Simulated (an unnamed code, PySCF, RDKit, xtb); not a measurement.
**Isomers of GeHBr3, a sample narrowed down**

A sample of isomers of GeHBr3 is drawn. Aim: find which of them has the lowest free energy at 298.15 K, then its properties. The sample is small against all isomers, and the most stable one of this formula need not be in it.

Plan: many cheap relaxations first (GFN2-xTB), then density-functional screening, relaxation at PBE0-D4/def2-SVP, vibrations (at GFN2-xTB) and a final energy. The numbers are computed, not measured.

### 1 Possible bonding patterns

Isomers were drawn by moving bonds and hydrogen atoms under normal valences; this is a sample, not all of them. O–O, O–halogen and N–halogen bonds and N–N–N chains are not drawn. That gives 1 candidate.

```tsv
label	SMILES	spin
c292	[Br][GeH]([Br])[Br]	singlet
```

Candidates are built by distance geometry, with a force field where one applies, in up to four conformers (letters a to d).

### 2 First filter: tight binding

All 2 starts are relaxed the same way. One of them, c292b (drawn by moving bonds, embedded by distance geometry and UFF), in full:

Input file start.xyz:

```xyz
5
c292b
Br    -2.074588    -0.300056     4.207020
Br    -1.015012    -3.703537     2.931211
Br     1.618461    -1.248134     4.205285
Ge    -0.403000    -1.489664     3.057821
H     -0.277791    -0.898750     1.654742
```

Started as:

```console
$ xtb start.xyz --gfn 2 --opt
```

Output (excerpt; [...] marks lines left out):

```text
* xtb version 6.7.1
[...]
          :  # basis functions                  41          :
[...]
          :  # electrons                        26          :
[...]
          :  Hamiltonian                  GFN2-xTB          :
[...]
          :  net charge                          0          :
          :  unpaired electrons                  0          :
[...]
   *** convergence criteria satisfied after 16 iterations ***
[...]
   *** GEOMETRY OPTIMIZATION CONVERGED AFTER 7 ITERATIONS ***
[...]
   *** convergence criteria satisfied after 3 iterations ***
[...]
         ::                     SUMMARY                     ::
         :::::::::::::::::::::::::::::::::::::::::::::::::::::
         :: total energy             -14.833893322584 Eh    ::
         :: gradient norm              0.000110820608 Eh/a0 ::
         :: HOMO-LUMO gap              4.515146432687 eV    ::
         ::.................................................::
         :: SCC energy               -14.848750587530 Eh    ::
         :: -> isotropic ES           -0.005245895649 Eh    ::
         :: -> anisotropic ES          0.005685960491 Eh    ::
         :: -> anisotropic XC         -0.011692613985 Eh    ::
         :: -> dispersion             -0.005636301288 Eh    ::
         :: repulsion energy           0.014857264946 Eh    ::
         :: add. restraining           0.000000000000 Eh    ::
         :: total charge              -0.000000000000 e     ::
         :::::::::::::::::::::::::::::::::::::::::::::::::::::
[...]
        13        2.0000           -0.4558036             -12.4030 (HOMO)
        14                         -0.2898751              -7.8879 (LUMO)
[...]
     #   Z          covCN         q      C6AA      α(0)
     1  35          0.849    -0.114   187.972    22.105
     2  35          0.849    -0.115   187.974    22.105
     3  35          0.849    -0.114   187.968    22.105
     4  32          3.450     0.329   169.083    23.556
     5   1          0.930     0.014     2.825     2.628
[...]
     #   Z sym  total        # sym  WBO       # sym  WBO       # sym  WBO
 ---------------------------------------------------------------------------
     1  35      1.346 --     4      1.083
     2  35      1.346 --     4      1.083
     3  35      1.346 --     4      1.083
     4  32      3.963 --     3      1.083     2      1.083     1      1.083
                             5      0.714
     5   1      1.000 --     4      0.714
 ---------------------------------------------------------------------------
[...]
molecular dipole:
                 x           y           z       tot (Debye)
 q only:        0.051       0.196      -0.484
   full:        0.124       0.488      -1.200       3.308
molecular quadrupole (traceless):
[...]
          | TOTAL ENERGY              -14.833893322584 Eh   |
          | GRADIENT NORM               0.000110820608 Eh/α |
          | HOMO-LUMO GAP               4.515146432687 eV   |
           -------------------------------------------------
[...]
```

### 3 What the search left

2 of the 2 relaxations converged; 1 ended on a minimum already found. 1 distinct structure remains:

```tsv
label	start	SMILES after	spin	energy (kcal/mol)
c292b	drawn	[Br][GeH]([Br])[Br]	singlet	0.0
```

### 4 Second filter: single points

A choice of the minima (the low ones first, few conformers of a pattern, up to a cap) and the lowest that fell apart get a single point at r2SCAN-D4/def2-SVP on the tight-binding geometry, and one at HF/STO-3G for comparison. The lowest singlets are also tried as triplets at the same geometry (label ending in t). The first, c292b:

Input file input.yaml:

```yaml
crystal:
  periodic: [false, false, false]
  atoms:
    - symbol: Br
      position_ang: [-2.062224, -0.300283, 4.195041]
    - symbol: Br
      position_ang: [-0.999744, -3.703162, 2.927991]
    - symbol: Br
      position_ang: [1.598741, -1.257980, 4.184407]
    - symbol: Ge
      position_ang: [-0.416784, -1.474918, 3.080966]
    - symbol: H
      position_ang: [-0.271919, -0.903798, 1.667674]
basis:
  gaussian: {orbitals: def2-SVP}
hamiltonian: {xc: {name: r2SCAN}, dispersion: d4}
scf: {lower_state_search: off}
output: {orbitals: {seedname: orbitals}}
```

Started as:

```console
$ dft run input.yaml --threads 2 --pin off --max-ram 6090MiB --events-out events.jsonl --progress --plain --runs-dir runs
```

Output (excerpt; [...] marks lines left out):

```text
Warning: RAYON_NUM_THREADS=2 ignored (pool sized by the plan → 2); use --threads N
Functional definition: r2SCAN
  name "r2SCAN"
[...]
1444 factors; their error is unknown
[...]
mean field -266643.80741299 eV, -9798.9791847632 hartree, gradient 2.1e-6 eV, S^2 0.000000; 0 other end points of the search recorded, 0 dependent functions left out
reference -266643.80742062 eV, -9798.9791850438 hartree; 69, 69 occupied and 64, 64 virtual orbitals, 1444 factors
Total energy: -266643.85175172 eV, -9798.9808141815 hartree
Checks for a lower state left out: stability, starts, cluster_reference, orbital_swaps, neighbouring_geometries, increment
```

Run time: 3.6 s. Hardware: 2 threads of Arm Neoverse V1, shared host; peak memory 0.2 GiB.

Relative energies in kcal/mol, each column from its lowest structure that stays in one piece:

```tsv
label	SMILES	spin	GFN2-xTB	HF/STO-3G	r2SCAN-D4/def2-SVP
c292b	[Br][GeH]([Br])[Br]	singlet	0.0	0.0	0.0
c292bt	[Br][GeH]([Br])[Br]	triplet	–	–	104.9
```

### 5 Third filter: density-functional geometries

2 candidates are relaxed at PBE0-D4/def2-SVP (chosen among the lowest in one piece, with other spins of them). The first, c292b:

input.yaml, as its differences from that of step 4:

```diff
@@ -15,4 +15,4 @@
   gaussian: {orbitals: def2-SVP}
-hamiltonian: {xc: {name: r2SCAN}, dispersion: d4}
-scf: {lower_state_search: off}
-output: {orbitals: {seedname: orbitals}}
+hamiltonian: {xc: {name: PBE0}, dispersion: d4}
+scf: {lower_state_search: "off"}
+relax: {f_tol: 0.006}
```

Started as:

```console
$ dft run input.yaml --threads 2 --pin off --max-ram 6090MiB --events-out events.jsonl --progress --plain --runs-dir runs
```

Output (excerpt; [...] marks lines left out):

```text
Warning: RAYON_NUM_THREADS=2 ignored (pool sized by the plan → 2); use --threads N
[...]
Functional definition: PBE0
  name "PBE0"
[...]
1373 factors; integrals over basis functions are off by at most 2.8e-4 eV
[...]
mean field -266613.10845452 eV, -9797.8510188480 hartree, gradient 1.7e-6 eV, S^2 0.000000; 0 other end points of the search recorded, 0 dependent functions left out
[...]
reference -266613.10847895 eV, -9797.8510197458 hartree; 69, 69 occupied and 64, 64 virtual orbitals, 1373 factors
relax step   1: F+E_penalty+E_count = -266613.29142244 eV  Δ(F+E_penalty+E_count) = +0.000e0 eV  max|allowed force component| = 2.881e-1 eV/Å  Δτ_max = 0.0000 Å  (14 SCF iters, accepted)
[...]
relax step   2: F+E_penalty+E_count = -266613.30344227 eV  Δ(F+E_penalty+E_count) = -1.202e-2 eV  max|allowed force component| = 6.439e-2 eV/Å  Δτ_max = 0.0434 Å  (17 SCF iters, accepted)
[...]
relax step   3: F+E_penalty+E_count = -266613.30425930 eV  Δ(F+E_penalty+E_count) = -8.170e-4 eV  max|allowed force component| = 3.518e-3 eV/Å  Δτ_max = 0.0094 Å  (18 SCF iters, accepted)
Total energy: -266613.30428368 eV, -9797.8582154367 hartree
Atom 0 at    -2.040478    -0.325866     4.200825 Å, force     0.002076    -0.000993    -0.002126 eV/Å
Atom 1 at    -0.993909    -3.680176     2.951604 Å, force     0.000722     0.002666    -0.000550 eV/Å
Atom 2 at     1.567482    -1.269293     4.190252 Å, force    -0.002059     0.000160    -0.001997 eV/Å
Atom 3 at    -0.415086    -1.467884     3.062627 Å, force    -0.000724    -0.001621     0.003518 eV/Å
Atom 4 at    -0.269939    -0.896922     1.650772 Å, force    -0.000015    -0.000211     0.001156 eV/Å
Dipole moment:     0.023560     0.092596    -0.228772 e Å
Checks for a lower state left out: stability, starts, cluster_reference, orbital_swaps, neighbouring_geometries, increment
```

It took 15 s on 2 threads of Arm Neoverse V1, shared host; peak memory 0.4 GiB.

Energy change by step (eV): 0.0000, -0.0120, -0.0128.

After the run. Bond lengths: Br1–Ge4 2.289 Å, Br2–Ge4 2.289 Å, Br3–Ge4 2.289 Å, Ge4–H5 1.530 Å. Angles: Br1–Ge4–Br2 109.1°, Br1–Ge4–Br3 109.1°, Br2–Ge4–Br3 109.1°, Br1–Ge4–H5 109.9°, Br2–Ge4–H5 109.9°, Br3–Ge4–H5 109.9°.

### 6 The relaxed candidates

```tsv
label	spin	r2SCAN-D4/def2-SVP (kcal/mol)	PBE0-D4/def2-SVP, relaxed (kcal/mol)	time
c292b	singlet	0.0	0.0	15 s
c292bt	triplet	104.9	73.0	7.4 min
```

c292b: Bond lengths: Br1–Ge4 2.289 Å, Br2–Ge4 2.289 Å, Br3–Ge4 2.289 Å, Ge4–H5 1.530 Å. Angles: Br1–Ge4–Br2 109.1°, Br1–Ge4–Br3 109.1°, Br2–Ge4–Br3 109.1°, Br1–Ge4–H5 109.9°, Br2–Ge4–H5 109.9°, Br3–Ge4–H5 109.9°.

c292bt: Bond lengths: Br1–Ge4 2.741 Å, Br2–Ge4 2.331 Å, Br3–Ge4 2.330 Å, Ge4–H5 1.661 Å. Angles: Br1–Ge4–Br2 121.1°, Br1–Ge4–Br3 120.7°, Br2–Ge4–Br3 111.9°, Br1–Ge4–H5 48.4°, Br2–Ge4–H5 100.0°, Br3–Ge4–H5 100.0°.

### 7 Vibrations and thermal terms

The lowest few in one piece go on as finalists. In this search the thermal terms come from GFN2-xTB at its own nearest minimum. The first, c292b:

Input file start.xyz:

```xyz
5
c292b
Br    -2.040478    -0.325866     4.200825
Br    -0.993909    -3.680176     2.951604
Br     1.567482    -1.269293     4.190252
Ge    -0.415086    -1.467884     3.062627
H     -0.269939    -0.896922     1.650772
```

Started as:

```console
$ xtb start.xyz --gfn 2 --ohess tight
```

Output (excerpt; [...] marks lines left out):

```text
* xtb version 6.7.1
[...]
          :  # basis functions                  41          :
[...]
          :  # electrons                        26          :
[...]
          :  Hamiltonian                  GFN2-xTB          :
[...]
          :  net charge                          0          :
          :  unpaired electrons                  0          :
[...]
   *** convergence criteria satisfied after 13 iterations ***
[...]
   *** GEOMETRY OPTIMIZATION CONVERGED AFTER 6 ITERATIONS ***
[...]
   *** convergence criteria satisfied after 3 iterations ***
[...]
         ::                     SUMMARY                     ::
         :::::::::::::::::::::::::::::::::::::::::::::::::::::
         :: total energy             -14.833893382774 Eh    ::
         :: gradient norm              0.000020971506 Eh/a0 ::
         :: HOMO-LUMO gap              4.515189165047 eV    ::
         ::.................................................::
         :: SCC energy               -14.848753930087 Eh    ::
         :: -> isotropic ES           -0.005247499317 Eh    ::
         :: -> anisotropic ES          0.005685821187 Eh    ::
         :: -> anisotropic XC         -0.011695360809 Eh    ::
         :: -> dispersion             -0.005636381336 Eh    ::
         :: repulsion energy           0.014860547313 Eh    ::
         :: add. restraining           0.000000000000 Eh    ::
         :: total charge              -0.000000000000 e     ::
         :::::::::::::::::::::::::::::::::::::::::::::::::::::
[...]
        13        2.0000           -0.4558126             -12.4033 (HOMO)
        14                         -0.2898824              -7.8881 (LUMO)
[...]
     #   Z          covCN         q      C6AA      α(0)
     1  35          0.849    -0.114   187.971    22.105
     2  35          0.849    -0.114   187.970    22.105
     3  35          0.849    -0.114   187.971    22.105
     4  32          3.450     0.329   169.082    23.556
     5   1          0.930     0.014     2.826     2.629
[...]
          | TOTAL ENERGY              -14.833893382796 Eh   |
          | TOTAL ENTHALPY            -14.817104323411 Eh   |
          | TOTAL FREE ENERGY         -14.859419701979 Eh   |
          | GRADIENT NORM               0.000021139699 Eh/α |
[...]
```

### 8 Zero-point energy and free-energy terms

As xtb prints them, at 298.15 K, with its own treatment of low modes:

```tsv
label	SMILES	spin	lowest mode (cm⁻¹)	zero-point (kcal/mol)	G − E (kcal/mol)
c292b	[Br][GeH]([Br])[Br]	singlet	78	5.7	-16.0
c292bt	[Br][GeH]([Br])[Br]	triplet	18	3.6	-19.2
```

### 9 Energies at the top level

Each finalist gets a single point at CCSD(T)/def2-SVP + MP2/def2-TZVPP - MP2/def2-SVP.

c292b, CCSD(T)/def2-SVP:

Input file input.yaml:

```yaml
crystal:
  periodic: [false, false, false]
  atoms:
    - {symbol: Br, position_ang: [-2.040478, -0.325866, 4.200825]}
    - {symbol: Br, position_ang: [-0.993909, -3.680176, 2.951604]}
    - {symbol: Br, position_ang: [1.567482, -1.269293, 4.190252]}
    - {symbol: Ge, position_ang: [-0.415086, -1.467884, 3.062627]}
    - {symbol: H, position_ang: [-0.269939, -0.896922, 1.650772]}
basis:
  gaussian:
    orbitals: def2-SVP
correlation:
  method: ccsd_t
  frozen_orbitals: {H: 0, Ge: 9, Br: 9}
```

Started as:

```console
$ dft run input.yaml --threads 2 --pin off --max-ram 6090MiB --events-out events.jsonl --progress --plain --runs-dir runs
```

Output (excerpt; [...] marks lines left out):

```text
Warning: RAYON_NUM_THREADS=2 ignored (pool sized by the plan → 2); use --threads N
Functional definition: HF
  name "HF"
[...]
1276 factors; integrals over basis functions are off by at most 1.5e-3 eV
[...]
mean field -266457.25446684 eV, -9792.1234904425 hartree, gradient 2.8e-6 eV, S^2 0.000000; 0 other end points of the search recorded, 0 dependent functions left out
36 core orbitals not correlated: weight in the atoms' cores, before any rotation towards them, 1.000 or more for the frozen orbitals, at most 0.000 for the correlated occupied ones
reference -266457.25446684 eV, -9792.1234904425 hartree; 33, 33 occupied and 64, 64 virtual orbitals, 1276 factors
second order -24.80199333 eV of doubles, -0.00000000 eV of singles
cycle   1  -24.23057370 eV  change    5.7e-1 eV  update   9.1e-2
[...]
cycle   8  -24.79549810 eV  change   -2.5e-5 eV  update   2.5e-5
perturbative correction -0.60761230 eV, -0.0223293402 hartree
Total energy: -266482.65757725 eV, -9793.0570375311 hartree
```

Wall time 43 s (2 threads of Arm Neoverse V1, shared host); peak memory 0.74 GiB.

### 10 c292b at MP2/def2-TZVPP

Input file input.yaml:

```yaml
crystal:
  periodic: [false, false, false]
  atoms:
    - symbol: Br
      position_ang: [-2.040478, -0.325866, 4.200825]
    - symbol: Br
      position_ang: [-0.993909, -3.680176, 2.951604]
    - symbol: Br
      position_ang: [1.567482, -1.269293, 4.190252]
    - symbol: Ge
      position_ang: [-0.415086, -1.467884, 3.062627]
    - symbol: H
      position_ang: [-0.269939, -0.896922, 1.650772]
basis:
  gaussian: {orbitals: def2-TZVPP}
correlation: {method: mp2, frozen_orbitals: {H: 0, Ge: 9, Br: 9}}
```

Started as:

```console
$ dft run input.yaml --threads 2 --pin off --max-ram 6090MiB --events-out events.jsonl --progress --plain --runs-dir runs
```

Output:

```text
Warning: RAYON_NUM_THREADS=2 ignored (pool sized by the plan → 2); use --threads N
[... 2 set-up lines as earlier in the session ...]
  exchange = exact_x
  correlation = 0
1386 factors; integrals over basis functions are off by at most 6.4e-4 eV
mean field evaluation 1: about -266488.5293 eV, gradient 2.2e1 eV
mean field evaluation 2: about -266488.6924 eV, gradient 2.3e1 eV
mean field evaluation 4: about -266490.3293 eV, gradient 2.3e0 eV
mean field evaluation 8: about -266490.3621 eV, gradient 2.5e-1 eV
mean field -266490.36253168 eV, -9793.3401893837 hartree, gradient 8.5e-6 eV, S^2 0.000000; 0 other end points of the search recorded, 0 dependent functions left out
36 core orbitals not correlated: weight in the atoms' cores, before any rotation towards them, 1.000 or more for the frozen orbitals, at most 0.000 for the correlated occupied ones
reference -266490.36253168 eV, -9793.3401893837 hartree; 33, 33 occupied and 137, 137 virtual orbitals, 1386 factors
second order -29.04401395 eV of doubles, -0.00000000 eV of singles
Total energy: -266519.40654563 eV, -9794.4075372097 hartree
```

Wall time 10 s (2 threads of Arm Neoverse V1, shared host); peak memory 0.61 GiB.

### 11 c292bt at CCSD(T)/def2-SVP

Input file input.yaml:

```yaml
crystal:
  periodic: [false, false, false]
  atoms:
    - {symbol: Br, position_ang: [-2.199505, 0.187783, 3.585868]}
    - {symbol: Br, position_ang: [-0.744851, -3.860205, 2.568105]}
    - {symbol: Br, position_ang: [1.926293, -1.359517, 3.805882]}
    - {symbol: Ge, position_ang: [-0.350075, -1.833744, 3.649692]}
    - {symbol: H, position_ang: [-0.783792, -0.774457, 2.446531]}
basis:
  gaussian:
    orbitals: def2-SVP
magnetization:
  spin_polarized: true
  initial_magnetization: 2
correlation:
  method: ccsd_t
  frozen_orbitals: {H: 0, Ge: 9, Br: 9}
scf:
  omitted_lower_state_checks: [cluster_reference]
```

Started as:

```console
$ dft run input.yaml --threads 2 --pin off --max-ram 6090MiB --events-out events.jsonl --progress --plain --runs-dir runs
```

Output (excerpt; [...] marks lines left out):

```text
Warning: RAYON_NUM_THREADS=2 ignored (pool sized by the plan → 2); use --threads N
[... 2 set-up lines as earlier in the session ...]
[...]
1276 factors; integrals over basis functions are off by at most 1.0e-3 eV
[...]
mean field -266453.99205797 eV, -9792.0035991279 hartree, gradient 2.4e-6 eV, S^2 2.024037; 0 other end points of the search recorded, 0 dependent functions left out
36 core orbitals not correlated: weight in the atoms' cores, before any rotation towards them, 1.000 or more for the frozen orbitals, at most 0.000 for the correlated occupied ones
reference -266453.99205797 eV, -9792.0035991279 hartree; 34, 32 occupied and 63, 65 virtual orbitals, 1276 factors
second order -24.39171136 eV of doubles, -0.00000000 eV of singles
cycle   1  -23.92417954 eV  change    4.7e-1 eV  update   1.0e-1
[...]
cycle  12  -24.55545059 eV  change    3.2e-5 eV  update   3.7e-5
perturbative correction -0.63361783 eV, -0.0232850256 hartree
Total energy: -266479.18112639 eV, -9792.9292803185 hartree
Checks for a lower state left out: cluster_reference
```

Wall time 3.7 min (2 threads of Arm Neoverse V1, shared host); peak memory 2 GiB.

### 12 The ranking

Energies in kcal/mol from c292b; G adds the thermal terms to the CCSD(T)/def2-SVP + MP2/def2-TZVPP - MP2/def2-SVP energy. The columns left of the relaxed level are at the tight-binding geometries.

```tsv
label	SMILES	spin	r2SCAN-D4/def2-SVP	PBE0-D4/def2-SVP	HF/def2-SVP	MP2/def2-SVP	CCSD(T)/def2-SVP + MP2/def2-TZVPP - MP2/def2-SVP	G	share at equilibrium	T1
c292b	[Br][GeH]([Br])[Br]	singlet	0.0	0.0	0.0	0.0	0.0	0.0	100.0 %	0.007
c292bt	[Br][GeH]([Br])[Br]	triplet	104.9	73.0	75.2	84.7	82.0	78.9	< 0.1 %	0.012
```

Lowest found: c292b, `[Br][GeH]([Br])[Br]`, a singlet. Bond lengths: Br1–Ge4 2.289 Å, Br2–Ge4 2.289 Å, Br3–Ge4 2.289 Å, Ge4–H5 1.530 Å. Angles: Br1–Ge4–Br2 109.1°, Br1–Ge4–Br3 109.1°, Br2–Ge4–Br3 109.1°, Br1–Ge4–H5 109.9°, Br2–Ge4–H5 109.9°, Br3–Ge4–H5 109.9°.

```xyz
5

Br   -2.0405   -0.3259    4.2008
Br   -0.9939   -3.6802    2.9516
Br    1.5675   -1.2693    4.1903
Ge   -0.4151   -1.4679    3.0626
H    -0.2699   -0.8969    1.6508
```

### 13 Density, orbitals and dipole (PBE0/def2-TZVPD)

Input file input.yaml:

```yaml
basis:
  gaussian:
    orbitals: def2-TZVPD
crystal:
  periodic: [false, false, false]
  atoms:
    - symbol: Br
      position_ang: [-2.040478, -0.325866, 4.200825]
    - symbol: Br
      position_ang: [-0.993909, -3.680176, 2.951604]
    - symbol: Br
      position_ang: [1.567482, -1.269293, 4.190252]
    - symbol: Ge
      position_ang: [-0.415086, -1.467884, 3.062627]
    - symbol: H
      position_ang: [-0.269939, -0.896922, 1.650772]
hamiltonian:
  xc: pbe0
output: {forces: true, orbitals: {seedname: orbitals}}
```

Started as:

```console
$ dft run input.yaml --threads 2 --pin off --max-ram 6090MiB --events-out events.jsonl --progress --plain --runs-dir runs
```

Output (excerpt; [...] marks lines left out):

```text
Warning: RAYON_NUM_THREADS=2 ignored (pool sized by the plan → 2); use --threads N
[... 2 set-up lines as earlier in the session ...]
[...]
1893 factors; their error is unknown
[...]
mean field -266645.85983376 eV, -9799.0546098356 hartree, gradient 2.4e-5 eV, S^2 0.000000; 0 other end points of the search recorded, 0 dependent functions left out
[...]
reference -266645.85988091 eV, -9799.0546115681 hartree; 69, 69 occupied and 165, 165 virtual orbitals, 1893 factors
Total energy: -266645.85988091 eV, -9799.0546115681 hartree
Atom 0 at    -2.040478    -0.325866     4.200825 Å, force     0.032209    -0.020168    -0.027120 eV/Å
Atom 1 at    -0.993909    -3.680176     2.951604 Å, force     0.011729     0.044615    -0.002700 eV/Å
Atom 2 at     1.567482    -1.269293     4.190252 Å, force    -0.037741    -0.001814    -0.026725 eV/Å
Atom 3 at    -0.415086    -1.467884     3.062627 Å, force    -0.003563    -0.012133     0.029966 eV/Å
Atom 4 at    -0.269939    -0.896922     1.650772 Å, force    -0.002633    -0.010500     0.026579 eV/Å
Dipole moment:     0.022552     0.088639    -0.218999 e Å
```

It took 26 s on 2 threads of Arm Neoverse V1, shared host; peak memory 1.3 GiB.

(Part 1 of 2 ends here.)
